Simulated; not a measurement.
# BH2 (boron dihydride) at UCAM-B3LYP/6-311G(d,p)

What is the electronic atomisation energy of BH2 (boron dihydride) at UCAM-B3LYP/6-311G**? 

Program for the calculation: unnamed code.

## Step 1: Starting point

BH2 has 3 atoms, charge 0, and is taken as a doublet. SMILES: `[BH2]`. The shape comes from GFN2-xTB, which is rough for such elements, and wasn't checked as a minimum.

Bond lengths: B1–H2 1.159 Å, B1–H3 1.159 Å. Angles: H2–B1–H3 128.4°.

## Step 2: A single-point energy at UCAM-B3LYP/6-311G(d,p)

job.yaml

```yaml
crystal:
  periodic: [false, false, false]
  atoms:
    - {symbol: B, position_ang: [0.262840, -0.166230, 0.128640]}
    - {symbol: H, position_ang: [0.280020, 0.985320, 0.260980]}
    - {symbol: H, position_ang: [-0.542860, -0.819090, -0.389630]}
basis:
  gaussian:
    orbitals: 6-311G_st__st_.json
magnetization:
  spin_polarized: true
  initial_magnetization: 1
hamiltonian:
  xc: {name: CAM-B3LYP}
accuracy: high
```

The basis set 6-311G** is read from a file made from the Basis Set Exchange's data (not shown).

Command:

```sh
$ dft run job.yaml --threads 1 --pin off --max-ram 2610MiB --events-out events.jsonl --progress --plain --runs-dir runs
```

The log of the run:

```text
Warning: RAYON_NUM_THREADS=1 ignored (pool sized by the plan → 1); use --threads N
Functional definition: CAM-B3LYP
  name "CAM-B3LYP"
  parameter alpha = 0.19
  parameter beta = 0.46
  parameter omega = 0.33/bohr
  parameter ac = 0.81
  exchange = (1 - alpha - beta)*b88_x + beta*b88_x_sr(omega) + alpha*exact_x + beta*exact_x_lr(omega)
  correlation = (1 - ac)*vwn5_c + ac*lyp_c
533 factors; integrals over basis functions are off by at most 6.2e-9 eV
170 factors; integrals over basis functions are off by at most 1.7e-9 eV
mean field evaluation 1: about -704.8755 eV, gradient 5.7e0 eV
mean field evaluation 2: about -705.1058 eV, gradient 1.5e0 eV
mean field evaluation 4: about -705.1277 eV, gradient 1.2e-1 eV
mean field evaluation 8: about -705.1300 eV, gradient 1.2e-3 eV
mean field evaluation 16: about -705.1300 eV, gradient 7.8e-8 eV
mean field -705.12997585 eV, -25.9130486581 hartree, gradient 5.4e-8 eV, S^2 0.751131; 1 other end points of the search recorded, 0 dependent functions left out
reference -705.12998957 eV, -25.9130491624 hartree; 4, 3 occupied and 26, 27 virtual orbitals, 533 factors
Total energy: -705.12998957 eV, -25.9130491624 hartree
```

Wall time 1.2 s (1 thread of Arm Neoverse V1, shared host); peak memory 0.093 GiB.

## Step 3: The B atom, same level

run.yaml

```yaml
crystal:
  periodic: [false, false, false]
  atoms:
    - {symbol: B, position_ang: [0.000000, 0.000000, 0.000000]}
basis:
  gaussian:
    orbitals: 6-311G_st__st_.json
total_charge: 0
magnetization:
  spin_polarized: true
  initial_magnetization: 1
hamiltonian:
  xc: {name: CAM-B3LYP}
accuracy: high
```

The basis set 6-311G** is read from a file made from the Basis Set Exchange's data (not shown).

Command:

```sh
$ dft run run.yaml --threads 1 --pin off --max-ram 2610MiB --events-out events.jsonl --progress --plain --runs-dir runs
```

The log of the run, shortened:

```text
Warning: RAYON_NUM_THREADS=1 ignored (pool sized by the plan → 1); use --threads N
[... 8 set-up lines as earlier in the session ...]
140 factors; integrals over basis functions are off by at most 1.8e-9 eV
71 factors; integrals over basis functions are off by at most 6.3e-10 eV
mean field evaluation 1: about -670.3823 eV, gradient 2.4e0 eV
mean field evaluation 2: about -670.4459 eV, gradient 6.4e-1 eV
mean field evaluation 4: about -670.4518 eV, gradient 7.1e-2 eV
mean field evaluation 8: about -670.4519 eV, gradient 1.6e-4 eV
mean field -670.45185584 eV, -24.6386512534 hartree, gradient 5.1e-8 eV, S^2 0.752509; 0 other end points of the search recorded, 0 dependent functions left out
reference -670.45186646 eV, -24.6386516439 hartree; 3, 2 occupied and 15, 16 virtual orbitals, 140 factors
Total energy: -670.45186646 eV, -24.6386516439 hartree
```

It took 0.46 s on 1 thread of Arm Neoverse V1, shared host.

## Step 4: The H atom

in.yaml

```yaml
crystal:
  periodic: [false, false, false]
  atoms:
    - {symbol: H, position_ang: [0.000000, 0.000000, 0.000000]}
basis:
  gaussian: {orbitals: 6-311G_st__st_.json}
accuracy: high
magnetization: {spin_polarized: true, initial_magnetization: 1}
hamiltonian: {xc: {name: CAM-B3LYP}}
```

The basis set 6-311G** is read from a file made from the Basis Set Exchange's data (not shown).

Run the same way, it converges to -0.49881 Eh (log not shown).

## Step 5: Results

At UCAM-B3LYP/6-311G**:

| quantity | value |
| --- | --- |
| molecule: total energy | -25.91305 Eh |
| molecule: ⟨S²⟩ | 0.751 |
| B atom: total energy | -24.63865 Eh |
| B atom: ⟨S²⟩ | 0.753 |
| H atom: total energy | -0.49881 Eh |
| H atom: ⟨S²⟩ | 0.750 |
| electronic atomisation energy | 7.531 eV |

Taking the molecule apart into free atoms costs 7.53 eV (727 kJ/mol), before zero-point energy and without spin-orbit coupling.
